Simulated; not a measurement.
**Na2C: one candidate structure**

Aim: relax Na2C from this start, anti-CaC2 type (I4/mmm, No. 139), and see where it ends.

Method: DFT PBE, scalar-relativistic, plane waves, PAW.

4 further runs of the same task are left out: 1 that didn't finish, 3 set aside as unsound or not needed.

### Step 1. The system as given

The structure is tetragonal, space group I4/mmm (No. 139). Conventional cell: a = 3.978 Å, b = 3.978 Å, c = 6.524 Å, α = 90.00°, β = 90.00°, γ = 90.00°. Around Na (site symmetry 4mm) lie 1 Na at 1.21 Å. C (site symmetry 4/mmm) has 10 Na at 2.66 to 2.88 Å as nearest neighbours.

As a file:

```xyz
3
Lattice="-1.9888 1.9888 3.2618 1.9888 -1.9888 3.2618 1.9888 1.9888 -3.2618" Properties=species:S:1:pos:R:3 pbc="T T T"
Na    0.0000    0.0000    3.8685
Na    0.0000    0.0000    2.6551
C     0.0000    0.0000    0.0000
```

### Step 2. Probe: one point at the start

input.yaml

```yaml
crystal:
  lattice:
    - [-1.9887632361, 1.9887632361, 3.2617762073]
    - [1.9887632361, -1.9887632361, 3.2617762073]
    - [1.9887632361, 1.9887632361, -3.2617762073]
  atoms:
    - { symbol: Na, position: [0.593, 0.593, 0.0] }
    - { symbol: Na, position: [0.407, 0.407, 0.0] }
    - { symbol: C, position: [0.0, 0.0, 0.0] }
basis:
  ecutwfc: 420
kpoints:
  mp_grid: { grid: [6, 6, 6] }
hamiltonian:
  xc: pbe
scf:
  occupations: { method: gaussian, width: 0.1 }
  lower_state_search: "off"
output:
  forces: true
  stress: true
  eigenvalues: true
```

Command:

```
$ dft run input.yaml --threads 1 --pin off --max-ram 2560MiB --backend cpu --events-out ev --progress --plain --runs-dir out
```

Output (excerpt; [...] marks lines left out):

```text
Warning: RAYON_NUM_THREADS=1 ignored (pool sized by the plan → 1); use --threads N
[...]
Pseudopotentials: kind: paw
Pseudopotential: Na, paw, valence charge 9, recommended cutoff 420 eV (normal), Na.paw
Pseudopotential: C, paw, valence charge 4, recommended cutoff 420 eV (normal), C.paw
Functional definition: PBE
[...]
Crystal: 3 atoms, lattice volume = 51.604 Å³
Basis set: ecut = 420 eV, 1007 PW (Γ), exchange–correlation on 60×60×60 points (8 copies of the dense FFT grid, shifted against one another)
Bands: 15, of which v1, the nominal top of the filled ones, is band 11 counted from 1 (10 counted from 0)
Symmetry: 16 space group operations
Space group: I4/mmm (ITA 139), of the structure as read, at distance tolerance 3.7e-5 Å
[...]
SCF converged after 12 iterations
Free energy (F): -3207.723235 eV
[...]
E sigma→0 (E₀):  -3207.713717 eV
Entropy (-TS):   -0.019037 eV (-6.346 meV/atom)
Fermi energy:    3.786498 eV
[...]
--- Forces (eV/Å), atoms counted from 1 ---
  atom   1  Na     0.00000000    -0.00000000    44.73109844
  atom   2  Na     0.00000000     0.00000000   -44.73109844
  atom   3  C     -0.00000000     0.00000000    -0.00000000
[...]
--- Stress (GPa, compression-positive) ---
      -10.378243       0.000000       0.000000
        0.000000     -10.378243      -0.000000
        0.000000       0.000000     165.635811
  P = ⅓ Tr σ = 48.2931 GPa (482.931 kbar)
--- Band table (eV; the first three rows and the last of 30) ---
  k-point 0: bands = ["-54.7607", "-47.7361", "-26.7044", "-24.0597", "-24.0597", "-20.5911", "-20.5911", "-16.4523", "-5.0734", "4.3486", "4.4497", "4.4497", "6.0101", "11.6159", "12.6723"]
[...]
```

It took 3.4 s on 1 thread of Arm Neoverse V2, shared host; peak memory 0.29 GiB.

From the probe: pressure 48.3 GPa, largest force 44.73 eV/Å, gap on this mesh none (metal). Stress or forces are large, so a loose relaxation on a coarse mesh comes first.

(Continued in part 2 of 3.)
